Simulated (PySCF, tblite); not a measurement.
# C4H12AsBO2: geometry, infrared bands and NMR shifts

Aim: predict the infrared bands and NMR shifts of C4H12AsBO2 (`CCCOB([AsH2])OC`).

Programs: tblite 0.8.0 and PySCF 2.14.0, with density-fitted response routines of our own. Each step states its level of theory. These are calculated values for one molecule in the gas phase, unless marked as measured. Atoms count from 0, in the outputs and in this text.

## Step 1: Starting geometry

20 atoms, charge 0, multiplicity 1; geometry from: force field or distance geometry start.

Bonds of the start (Å): C0–C1 1.53, C1–C2 1.51, C2–O3 1.40, O3–B4 1.46, B4–As5 2.07, B4–O6 1.49, O6–C7 1.37, C0–H8 1.12, C0–H9 1.10, C0–H10 1.10, C1–H11 1.10, C1–H12 1.12, C2–H13 1.12, C2–H14 1.10, As5–H15 1.54, As5–H16 1.55, C7–H17 1.11, C7–H18 1.11, C7–H19 1.10.

## Step 2: Optimising the geometry with GFN2-xTB

What the job is given:

```
{"job": {"kind": "relax", "xc": "GFN2-xTB", "basis": "xTB"}, "charge": 0, "multiplicity": 1}
C      3.299900     0.706500    -0.159900
C      2.352300    -0.488800    -0.144200
C      0.946000    -0.006000     0.096100
O      0.017500    -1.047400     0.119000
B     -1.345300    -0.574300     0.354100
As    -2.848500    -1.786500    -0.385200
O     -1.582800     0.862200     0.057500
C     -2.868200     1.181200     0.421400
H      2.716500     1.547300     0.298700
H      4.168300     0.511800     0.482300
H      3.593400     0.965100    -1.186900
H      2.428500    -0.975700    -1.125400
H      2.707700    -1.149600     0.683400
H      0.929700     0.417300     1.137800
H      0.646400     0.809300    -0.579200
H     -2.934000    -1.683200    -1.919100
H     -2.538600    -3.212300     0.143300
H     -2.851200     1.586400     1.458200
H     -3.264700     2.006000    -0.199400
H     -3.578100     0.341300     0.444500
```

Command:

```console
OMP_NUM_THREADS=1 python probes_run.py task.json out
```

This one command runs all jobs of the session in turn.

Output:

```text
step      E/eV     max force
  0    -718.49313    4.475
  1    -719.24877    2.787
  2    -719.69229    3.016
  3    -719.95143    1.864
  4    -720.19113    1.017
  5    -720.24421    0.866
  6    -720.35712    0.496
  7    -720.37806    0.427
  8    -720.45363    0.590
  9    -720.47433    0.416
 10    -720.50129    0.395
 11    -720.52062    0.486
 12    -720.55159    0.551
 13    -720.57466    0.458
 14    -720.59509    0.306
 15    -720.61115    0.388
 16    -720.62660    0.463
 17    -720.63872    0.264
 18    -720.64607    0.252
 19    -720.65183    0.231
 20    -720.65763    0.252
 21    -720.66336    0.200
 22    -720.66938    0.180
 23    -720.67548    0.183
 24    -720.68127    0.212
 25    -720.68631    0.166
 26    -720.69059    0.190
 27    -720.69442    0.153
 28    -720.69791    0.174
 29    -720.70114    0.148
 30    -720.70438    0.151
 31    -720.70820    0.158
 32    -720.71324    0.263
 33    -720.71958    0.291
 34    -720.72679    0.195
 35    -720.73451    0.202
 36    -720.74228    0.198
 37    -720.74943    0.271
 38    -720.75599    0.211
 39    -720.76145    0.213
 40    -720.76605    0.248
 41    -720.77257    0.199
 42    -720.78292    0.247
 43    -720.78737    0.228
 44    -720.79384    0.165
 45    -720.79830    0.167
 46    -720.80191    0.154
 47    -720.80419    0.111
 48    -720.80622    0.091
 49    -720.80812    0.096
 50    -720.80979    0.097
 51    -720.81277    0.120
 52    -720.81566    0.149
 53    -720.81838    0.108
 54    -720.82076    0.090
 55    -720.82247    0.073
 56    -720.82359    0.085
 57    -720.82431    0.054
 58    -720.82484    0.063
 59    -720.82531    0.053
 60    -720.82584    0.057
 61    -720.82616    0.041
 62    -720.82644    0.037
 63    -720.82668    0.039
 64    -720.82696    0.051
 65    -720.82722    0.049
 66    -720.82741    0.028
 67    -720.82753    0.024
 68    -720.82764    0.023
 69    -720.82778    0.035
 70    -720.82798    0.040
 71    -720.82824    0.050
 72    -720.82860    0.048
 73    -720.82903    0.052
 74    -720.82954    0.051
 75    -720.83007    0.046
 76    -720.83053    0.053
 77    -720.83091    0.047
 78    -720.83128    0.046
 79    -720.83174    0.048
 80    -720.83239    0.071
 81    -720.83322    0.078
 82    -720.83407    0.073
 83    -720.83481    0.069
 84    -720.83526    0.096
 85    -720.83604    0.055
 86    -720.83671    0.040
 87    -720.83725    0.044
 88    -720.83759    0.037
 89    -720.83785    0.040
 90    -720.83813    0.034
 91    -720.83832    0.026
 92    -720.83847    0.030
 93    -720.83860    0.027
 94    -720.83874    0.025
 95    -720.83885    0.022
 96    -720.83892    0.013
 97    -720.83897    0.012
 98    -720.83900    0.017
 99    -720.83904    0.013
100    -720.83910    0.012
101    -720.83915    0.015
102    -720.83919    0.020
103    -720.83924    0.020
104    -720.83929    0.015
105    -720.83933    0.010
106    -720.83936    0.010
107    -720.83938    0.010
108    -720.83941    0.011
109    -720.83945    0.015
110    -720.83950    0.014
111    -720.83955    0.016
112    -720.83958    0.015
113    -720.83961    0.012
114    -720.83965    0.012
115    -720.83968    0.011
116    -720.83971    0.011
117    -720.83972    0.008
```

Relaxation path: (not every step is listed)

```tsv
step	energy from step 0 (eV)	largest force (eV/Å)
0	0.0000	4.4749
1	-0.7556	2.7872
2	-1.1992	3.0158
3	-1.4583	1.8639
4	-1.6980	1.0169
5	-1.7511	0.8664
6	-1.8640	0.4956
7	-1.8849	0.4271
8	-1.9605	0.5900
18	-2.1529	0.2520
28	-2.2048	0.1739
38	-2.2629	0.2106
48	-2.3131	0.0906
58	-2.3317	0.0628
68	-2.3345	0.0235
78	-2.3382	0.0459
88	-2.3445	0.0370
98	-2.3459	0.0175
108	-2.3463	0.0112
112	-2.3465	0.0149
113	-2.3465	0.0118
114	-2.3465	0.0121
115	-2.3466	0.0112
116	-2.3466	0.0110
117	-2.3466	0.0077
```

Distances of close pairs at the start and the end, largest changes first:

```tsv
bond	before (Å)	after (Å)	change (Å)
B4–O6	1.486	1.354	-0.132
O3–B4	1.462	1.348	-0.114
As5–H16	1.552	1.492	-0.059
C0–H8	1.121	1.088	-0.034
As5–H15	1.540	1.511	-0.029
C2–H13	1.125	1.097	-0.028
O6–C7	1.373	1.400	+0.027
C1–H12	1.117	1.092	-0.025
```

The end geometry stands in the next job.

## Step 3: Infrared spectrum with GFN2-xTB

What the job is given:

```
{"job": {"kind": "ir", "xc": "GFN2-xTB", "basis": "xTB"}, "charge": 0, "multiplicity": 1}
C      3.435988     0.534447    -0.065962
C      2.297290    -0.476345    -0.072833
C      0.936887     0.205188     0.028463
O     -0.082040    -0.779073     0.008732
B     -1.395082    -0.495389     0.115702
As    -2.567854    -2.170427     0.119892
O     -1.774162     0.797446     0.250819
C     -3.098392     1.225452     0.404238
H      3.417775     1.126392     0.846514
H      4.393343     0.022929    -0.125500
H      3.353222     1.211042    -0.913637
H      2.323814    -1.064506    -0.991985
H      2.404611    -1.167179     0.765513
H      0.860982     0.783200     0.957512
H      0.786246     0.894684    -0.811081
H     -3.343769    -1.764253    -1.111445
H     -1.611130    -2.921182    -0.745121
H     -3.204898     1.718572     1.373969
H     -3.332656     1.943211    -0.385803
H     -3.805325     0.386471     0.348978
```

Output:

```text
mode    cm-1     km/mol
  1      -7.0      0.05
  2      54.1      0.29
  3      58.9      0.07
  4      71.9      0.00
  5      93.9      0.86
  6     146.2      1.63
  7     158.8      1.40
  8     182.8      0.70
  9     213.3      1.49
 10     223.9      0.04
 11     275.6      1.15
 12     376.2     13.28
 13     406.5     42.95
 14     423.9      6.29
 15     615.7      0.88
 16     684.6     37.34
 17     695.8     31.73
 18     784.9      3.83
 19     898.3      3.55
 20     925.8     15.37
 21     985.3     84.87
 22    1014.2    153.08
 23    1026.4     83.96
 24    1096.0      0.85
 25    1128.8     21.36
 26    1130.4      3.46
 27    1135.2      0.88
 28    1149.6      5.24
 29    1202.2    177.61
 30    1228.8      3.26
 31    1253.2    552.52
 32    1265.1      0.29
 33    1296.8      1.25
 34    1359.9      1.56
 35    1413.6      7.47
 36    1414.2      7.48
 37    1461.0      1.22
 38    1477.0      4.72
 39    1480.5      0.23
 40    1494.5      0.22
 41    1501.2      3.71
 42    1505.1      2.58
 43    1848.7    804.81
 44    1977.3    674.68
 45    2880.6     54.47
 46    2895.0     41.49
 47    2918.1     38.26
 48    2952.5     27.68
 49    2966.6     32.56
 50    2982.3     32.18
 51    2995.1     25.61
 52    3033.0     52.17
 53    3036.8     41.68
 54    3043.9     30.70
```

Which atoms move in the most intense modes:

```tsv
cm⁻¹	km/mol	atoms
985	84.9	B4 33 %, C2 13 %, O6 12 %, C7 11 %
1014	153.1	H15 48 %, H16 46 %
1026	84.0	C2 30 %, O3 21 %, B4 16 %, C7 13 %
1202	177.6	B4 28 %, O3 27 %, O6 21 %
1253	552.5	B4 49 %, O6 23 %, O3 13 %
1849	804.8	H15 99 %
1977	674.7	H16 99 %
2881	54.5	H19 93 %
```

## Step 4: Nuclear shieldings: PBE0/pcSseg-1

The job, as its differences from that of step 3:

```diff
@@ -1,2 +1,2 @@
-{"job": {"kind": "ir", "xc": "GFN2-xTB", "basis": "xTB"}, "charge": 0, "multiplicity": 1}
+{"job": {"kind": "nmr", "xc": "PBE0", "basis": "pcSseg-1"}, "charge": 0, "multiplicity": 1}
 C      3.435988     0.534447    -0.065962
```

Level: GIAO PBE0/pcSseg-1 NMR shielding, non-relativistic, gas phase.

Output:

```text
coarse grid: 73256 points
cycle   1  E = -2569.8425997940  dE =  2.312e-02  |g| = 1.022e+00  |ddm| = 3.828e+00
cycle   2  E = -2569.7179787936  dE =  1.246e-01  |g| = 1.234e+00  |ddm| = 1.454e+00
cycle   3  E = -2569.9635465158  dE = -2.456e-01  |g| = 2.061e-01  |ddm| = 1.029e+00
cycle   4  E = -2569.9704595514  dE = -6.913e-03  |g| = 4.874e-02  |ddm| = 1.455e-01
cycle   5  E = -2569.9708253429  dE = -3.658e-04  |g| = 1.300e-02  |ddm| = 3.972e-02
cycle   6  E = -2569.9708593822  dE = -3.404e-05  |g| = 4.936e-03  |ddm| = 1.288e-02
cycle   7  E = -2569.9708633273  dE = -3.945e-06  |g| = 1.128e-03  |ddm| = 3.625e-03
final grid: 156000 points
cycle   8  E = -2569.9707863512  dE =  1.898e-07  |g| = 1.687e-03  |ddm| = 2.506e-03
cycle   9  E = -2569.9707855088  dE =  8.423e-07  |g| = 2.774e-03  |ddm| = 2.832e-03
cycle  10  E = -2569.9707868723  dE = -1.364e-06  |g| = 1.925e-04  |ddm| = 1.763e-03
cycle  11  E = -2569.9707868814  dE = -9.031e-09  |g| = 2.185e-05  |ddm| = 1.701e-04
cycle  12  E = -2569.9707868814  dE = -6.276e-11  |g| = 4.126e-06  |ddm| = 1.688e-05
converged SCF energy = -2569.9707868814

GIAO shielding tensors (ppm)
atom      isotropic    diamagn.    paramagn.     s11        s22        s33       span
  0 C      175.611     245.801     -70.191    168.462    169.797    188.573     20.111
  1 C      158.240     247.622     -89.382    141.940    161.434    171.347     29.407
  2 C      116.988     247.509    -130.521     86.469    104.992    159.503     73.034
  3 O      177.545     398.517    -220.972     64.657    216.321    251.657    186.999
  4 B       67.429     198.082    -130.653     53.729     70.296     78.263     24.534
  5 As    1945.740    2880.565    -934.824   1775.073   2011.666   2050.483    275.410
  6 O      200.947     402.223    -201.275      4.285    271.505    327.052    322.767
  7 C      128.906     240.499    -111.594    101.887    103.574    181.256     79.369
  8 H       30.960      28.935       2.025     26.514     29.223     37.142     10.628
  9 H       30.480      26.139       4.341     25.826     27.735     37.879     12.054
 10 H       30.936      29.014       1.922     26.518     29.153     37.136     10.618
 11 H       29.944      31.887      -1.943     25.226     30.196     34.411      9.185
 12 H       29.975      31.746      -1.771     25.269     30.210     34.446      9.177
 13 H       27.782      33.940      -6.158     22.469     28.999     31.879      9.409
 14 H       27.775      34.095      -6.320     22.569     28.880     31.878      9.309
 15 H       29.544      30.467      -0.923     22.397     25.225     41.010     18.613
 16 H       29.785      31.856      -2.072     21.782     25.594     41.978     20.197
 17 H       27.643      27.548       0.095     23.622     25.134     34.172     10.550
 18 H       27.652      27.775      -0.122     23.695     25.188     34.074     10.379
 19 H       27.833      27.796       0.036     22.705     28.523     32.270      9.564
```

Run time: 90 s. Hardware: 1 thread of Arm Neoverse N1, shared host; peak memory 0.94 GiB.

The references, computed at this level on geometries of the same kind, shield at (ppm): ¹H TMS 31.72, ¹³C TMS 186.9, ¹⁷O H2O 336.1, ¹¹B BF3·OEt2 100.1, ⁷⁵As AsH3 1989. Their shielding less the atom's gives the shift. The references are single molecules in the gas phase, so shifts against H2O, NH3, PH3, H3PO4 or CFCl3 are not on the usual liquid scales and can be off by tens of ppm. Shifts against hydride references such as AlH4− lie on their own scale. Atoms listed in one row are averaged.

```tsv
atoms	environment	σ (ppm)	δ (ppm)
C2	sp3 CH2 bonded to O	117.0	69.9
C7	methyl carbon bonded to O	128.9	58.0
C1	sp3 CH2	158.2	28.7
C0	methyl carbon	175.6	11.3
H17, H18, H19	hydrogen on a methyl carbon bonded to O	27.71	4.01
H13, H14	hydrogen on an sp3 CH2 bonded to O	27.78	3.94
H15, H16	hydrogen on an arsenic bonded to B	29.66	2.05
H11, H12	hydrogen on an sp3 CH2	29.96	1.76
H8, H9, H10	hydrogen on a methyl carbon	30.79	0.93
O3	oxygen bonded to C, B	177.5	158.5
O6	oxygen bonded to C, B	200.9	135.1
B4	boron bonded to As, 2 O	67.4	32.6
As5	arsenic bonded to B, 2 H	1946	43
```

The run also stored atomic charges by several schemes (e):

```tsv
atoms	Mulliken	IAO	Hirshfeld	ESP fit
C0	-0.28	-0.42	-0.11	-0.46
C1	-0.27	-0.25	-0.07	0.18
C2	0.09	-0.04	0.01	0.30
O3	-0.50	-0.40	-0.18	-0.59
B4	0.57	0.31	0.18	0.70
As5	-0.34	0.03	0.02	-0.31
O6	-0.50	-0.39	-0.17	-0.34
C7	-0.02	-0.19	-0.03	-0.35
```

Mayer bond orders: C0–C1 1.05, C1–C2 1.04, C2–O3 0.84, O3–B4 1.21, B4–As5 0.94, B4–O6 1.17, O6–C7 0.89.

Orbitals, density, ELF and potential are computed afterwards from the orbital file.

Frontier orbitals at PBE0/pcSseg-1, with the share of their density that lies nearest to each atom:

```tsv
orbital	energy (eV)	lies on
HOMO	-7.05	As5 60 %; B4 12 %; H15, H16 about 8 % each
LUMO	0.60	B4 34 %; H15 20 %; As5 18 %
```

ELF in a plane through or near 10 of the atoms.

Ten even steps from '0' (0.00) to '9' (1.00):
```
0000000000000000000000000000
0000000000000000000000000000
0000000000000000000000000000
0000000000000000000000000000
0000000000000000000000000000
0000000000000000000220000000
0000001210000001411662000000
0000014640012105885213100000
0000235551146403848379930000
0007995755622411785399960000
0009999683885877213002100000
0005983155523877277321000000
0000000168603872363377300000
0000000036300310451177400000
0000000000000005996354200000
0000000000000029998321000000
0000000000000007996100000000
0000000000000000231000000000
0000000000000000000000000000
0000000000000000000000000000
```
The map spans 14.0 Å across and 11.2 Å up, centred on the molecule. Atoms in the plane (x, y in Å): C0 (-3.5, 0.4), C1 (-2.3, -0.5), C2 (-0.9, 0.2), O3 (0.1, -0.8), B4 (1.4, -0.4), O6 (1.8, 0.9), C7 (3.1, 1.4), H9 (-4.4, -0.1), H16 (1.7, -3.0), H19 (3.8, 0.5).

On the surface of density 0.002 e/bohr³ the electrostatic potential runs from -1.12 V near O3 to 0.87 V near H18.

## Step 5: What came out

```
                                                              quantity                             value
                             strongest single infrared mode (GFN2-xTB)             1849 cm⁻¹, 805 km/mol
                                          zero-point energy (GFN2-xTB)                     98.4 kcal/mol
                                ¹³C shifts against TMS (PBE0/pcSseg-1)        69.9, 58.0, 28.7, 11.3 ppm
¹H shifts against TMS (PBE0/pcSseg-1, means over atoms taken as alike)  4.01, 3.94, 2.05, 1.76, 0.93 ppm
                                ¹⁷O shifts against H2O (PBE0/pcSseg-1)                  158.5, 135.1 ppm
                           ¹¹B shifts against BF3·OEt2 (PBE0/pcSseg-1)                          32.6 ppm
                              ⁷⁵As shifts against AsH3 (PBE0/pcSseg-1)                            43 ppm
                                 surface potential, least and greatest                -1.12 V and 0.87 V
```

In words: The optimisation took 117 steps and gained 2.347 eV; among the close pairs (by a distance rule), B4–O6 changed most, from 1.486 to 1.354 Å. The lowest mode is slightly imaginary (7i cm⁻¹), a soft motion within the noise of the Hessian, so the minimum is not strictly shown. The strongest single mode, at 1849 cm⁻¹, moves mainly H15. Unscaled tight-binding wavenumbers are off by several per cent, some by more. Its intensities can rank the bands wrongly. C2 (sp3 CH2 bonded to O) lies farthest downfield among carbon, at 69.9 ppm; deshielded by the electronegative neighbour. The most deshielded hydrogen is H17, H18, H19 (mean) (hydrogen on a methyl carbon bonded to O), at 4.01 ppm: its carbon carries O, an electronegative neighbour. At PBE0/pcSseg-1: Shielding is most anisotropic at O6 (span 323 ppm, paramagnetic term -201 ppm). Spin-orbit coupling is left out, which matters for shieldings and couplings at and beside the heavy atoms.
